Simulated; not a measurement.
# One shape, several levels: SeO2 (selenium dioxide)

We compute a comparison of 6 runs (B3LYP/STO-3G, BLYP/STO-3G, PBE0/STO-3G, wB97X/STO-3G, CCSD/STO-3G, UCCSD(T)/STO-3G) of SeO2 (selenium dioxide). 

The results are computed with an electronic-structure code.

54 further runs of the same task are left out: 22 that didn't finish, 32 set aside as unsound or not needed.

### Step 1. Starting point

The species is SeO2 (3 atoms), meant as a singlet with charge 0. As SMILES, `O=[Se]=O`. The Se2–O1 distance was set to 2.399 Å, away from the relaxed value.

Bond lengths: Se2–O3 1.599 Å.

### Step 2. A single-point energy at B3LYP/STO-3G (run 1)

Contents of input.yaml:

```yaml
basis:
  gaussian:
    orbitals: STO-3G
crystal:
  periodic: [false, false, false]
  atoms:
    - {symbol: O, position_ang: [0.932921, -1.903166, 0.272888]}
    - {symbol: Se, position_ang: [-0.515880, -0.067700, -0.261270]}
    - {symbol: O, position_ang: [0.065880, 1.359070, 0.166440]}
hamiltonian:
  xc: {name: B3LYP}
accuracy: high
```

Run with:

```bash
dft run input.yaml --threads 1 --pin off --max-ram 3480MiB --events-out events.jsonl --progress --plain --runs-dir runs
```

Standard output:

```text
Warning: RAYON_NUM_THREADS=1 ignored (pool sized by the plan → 1); use --threads N
Functional definition: B3LYP
  name "B3LYP"
  parameter a0 = 0.2
  parameter ax = 0.72
  parameter ac = 0.81
  exchange = (1 - a0 - ax)*slater_x + ax*b88_x + a0*exact_x
  correlation = (1 - ac)*vwn_rpa_c + ac*lyp_c
408 factors; integrals over basis functions are off by at most 4.9e-9 eV
mean field evaluation 1: about -68633.4451 eV, gradient 5.3e1 eV
mean field evaluation 2: about -68446.8335 eV, gradient 4.6e1 eV
mean field evaluation 4: about -68523.4700 eV, gradient 1.3e2 eV
mean field evaluation 8: about -68652.6509 eV, gradient 1.2e-1 eV
mean field evaluation 16: about -68651.1494 eV, gradient 1.4e1 eV
mean field -68652.65100028 eV, -2522.9383898222 hartree, gradient 2.9e-8 eV, S^2 0.000000; 1 other end points of the search recorded, 0 dependent functions left out
reference -68652.65102148 eV, -2522.9383906011 hartree; 25, 25 occupied and 3, 3 virtual orbitals, 408 factors
Total energy: -68652.65102148 eV, -2522.9383906011 hartree
```

It took 1.2 s on 1 thread of Intel Xeon Platinum 8375C at 2.90GHz (Ice Lake), shared host; peak memory 0.12 GiB.

### Step 3. A single-point energy at BLYP/STO-3G (run 2)

Contents of in.yaml:

```yaml
basis:
  gaussian:
    orbitals: STO-3G
crystal:
  periodic: [false, false, false]
  atoms:
    - symbol: O
      position_ang: [0.932921, -1.903166, 0.272888]
    - symbol: Se
      position_ang: [-0.515880, -0.067700, -0.261270]
    - symbol: O
      position_ang: [0.065880, 1.359070, 0.166440]
hamiltonian:
  xc: {name: BLYP}
accuracy: high
```

Run with:

```bash
dft run in.yaml --threads 1 --pin off --max-ram 3480MiB --events-out events.jsonl --progress --plain --runs-dir runs
```

Standard output (excerpt; [...] marks lines left out):

```text
Warning: RAYON_NUM_THREADS=1 ignored (pool sized by the plan → 1); use --threads N
Functional definition: BLYP
  name "BLYP"
[...]
408 factors; integrals over basis functions are off by at most 4.9e-9 eV
[...]
mean field -68650.59213184 eV, -2522.8627278023 hartree, gradient 2.7e-8 eV, S^2 0.000000; 8 other end points of the search recorded, 0 dependent functions left out
reference -68650.59216091 eV, -2522.8627288707 hartree; 25, 25 occupied and 3, 3 virtual orbitals, 408 factors
Total energy: -68650.59216091 eV, -2522.8627288707 hartree
```

Wall time 3.3 s (1 thread of Intel Xeon Platinum 8375C at 2.90GHz (Ice Lake), shared host); peak memory 0.11 GiB.

### Step 4. The energy at PBE0/STO-3G (run 3)

Contents of input.yaml:

```yaml
crystal:
  periodic: [false, false, false]
  atoms:
    - {symbol: O, position_ang: [0.932921, -1.903166, 0.272888]}
    - {symbol: Se, position_ang: [-0.515880, -0.067700, -0.261270]}
    - {symbol: O, position_ang: [0.065880, 1.359070, 0.166440]}
basis:
  gaussian: {orbitals: STO-3G}
accuracy: high
hamiltonian: {xc: pbe0}
```

Run with:

```bash
dft run input.yaml --threads 1 --pin off --max-ram 3480MiB --events-out events.jsonl --progress --plain --runs-dir runs
```

Standard output:

```text
Warning: RAYON_NUM_THREADS=1 ignored (pool sized by the plan → 1); use --threads N
Functional definition: PBE0
  name "PBE0"
  parameter a = 0.25
  parameter kappa = 0.804
  parameter beta = 0.06672455060314922
  exchange = (1 - a)*pbe_x(kappa = kappa, mu = beta*pi^2/3) + a*exact_x
  correlation = pbe_c(beta = beta)
408 factors; integrals over basis functions are off by at most 4.9e-9 eV
mean field evaluation 1: about -68624.4913 eV, gradient 5.3e1 eV
mean field evaluation 2: about -68439.1380 eV, gradient 4.8e1 eV
mean field evaluation 4: about -68517.5452 eV, gradient 1.3e2 eV
mean field evaluation 8: about -68643.3037 eV, gradient 1.5e-1 eV
mean field -68643.30386347 eV, -2522.5948888801 hartree, gradient 3.8e-8 eV, S^2 0.000000; 0 other end points of the search recorded, 0 dependent functions left out
reference -68643.30386434 eV, -2522.5948889120 hartree; 25, 25 occupied and 3, 3 virtual orbitals, 408 factors
Total energy: -68643.30386434 eV, -2522.5948889120 hartree
```

Wall time 1.2 s (1 thread of Intel Xeon Platinum 8375C at 2.90GHz (Ice Lake), shared host); peak memory 0.11 GiB.

Runs 4 to 5 aren't shown in full; the table further down has their settings and results.

### Step 5. A single-point energy at UCCSD(T)/STO-3G (run 6)

Contents of input.yaml:

```yaml
crystal:
  periodic: [false, false, false]
  atoms:
    - symbol: O
      position_ang: [0.932921, -1.903166, 0.272888]
    - symbol: Se
      position_ang: [-0.515880, -0.067700, -0.261270]
    - symbol: O
      position_ang: [0.065880, 1.359070, 0.166440]
basis:
  gaussian: {orbitals: STO-3G}
magnetization: {spin_polarized: true}
correlation: {method: ccsd_t, frozen_orbitals: {O: 1, Se: 9}}
scf: {omitted_lower_state_checks: [cluster_reference, increment]}
accuracy: high
```

Run with:

```bash
dft run input.yaml --threads 1 --pin off --max-ram 3480MiB --events-out events.jsonl --progress --plain --runs-dir runs
```

Standard output:

```text
Warning: RAYON_NUM_THREADS=1 ignored (pool sized by the plan → 1); use --threads N
[... 19 lines left out ...]
11 core orbitals not correlated: weight in the atoms' cores, before any rotation towards them, 1.000 or more for the frozen orbitals, at most 0.000 for the correlated occupied ones
[... 62 lines left out ...]
Total energy: -68605.91561356 eV, -2521.2208960386 hartree
Checks for a lower state left out: cluster_reference, increment
```

Run time: 4.8 s. Hardware: 1 thread of Intel Xeon Platinum 8375C at 2.90GHz (Ice Lake), shared host; peak memory 0.11 GiB.

### Step 6. All runs side by side

| run | level | frozen core orbitals | energy (Eh) | wall time |
| --- | --- | --- | --- | --- |
| 1 | B3LYP/STO-3G | – | -2522.938391 | 1.2 s |
| 2 | BLYP/STO-3G | – | -2522.862729 | 3.3 s |
| 3 | PBE0/STO-3G | – | -2522.594889 | 1.2 s |
| 4 | wB97X/STO-3G | – | -2522.955178 | 8.7 s |
| 5 | CCSD/STO-3G | 11 | -2521.096661 | 1.9 s |
| 6 | UCCSD(T)/STO-3G | 11 | -2521.220896 | 4.8 s |

### Step 7. Summary of results

| quantity | value |
| --- | --- |
| run 6: total energy | -2521.22090 Eh |
| run 6: correlation energy (11 core orbitals frozen) | -83.5 mEh |
| run 6: (T) correction | -1.72 mEh |
| run 6: ⟨S²⟩ of the reference determinant | 1.878 |
| run 6: T1 diagnostic | 0.045 |

What this shows: Totals of different functionals can't be ranked against each other. In run 5 the log says that unrestricted orbitals would lower the reference, so the values rest on an unstable closed-shell determinant (other closed-shell runs at this shape may share the fault). In runs 1, 2, 3, 4, 5, 6 the basis is minimal, so the values are rough. Spin contamination of the reference: run 6 ⟨S²⟩ = 1.88. Where it is this large, the reference is a mixture of spin states, and values that rest on it are in doubt. All runs together took 21 s, the longest 8.7 s.
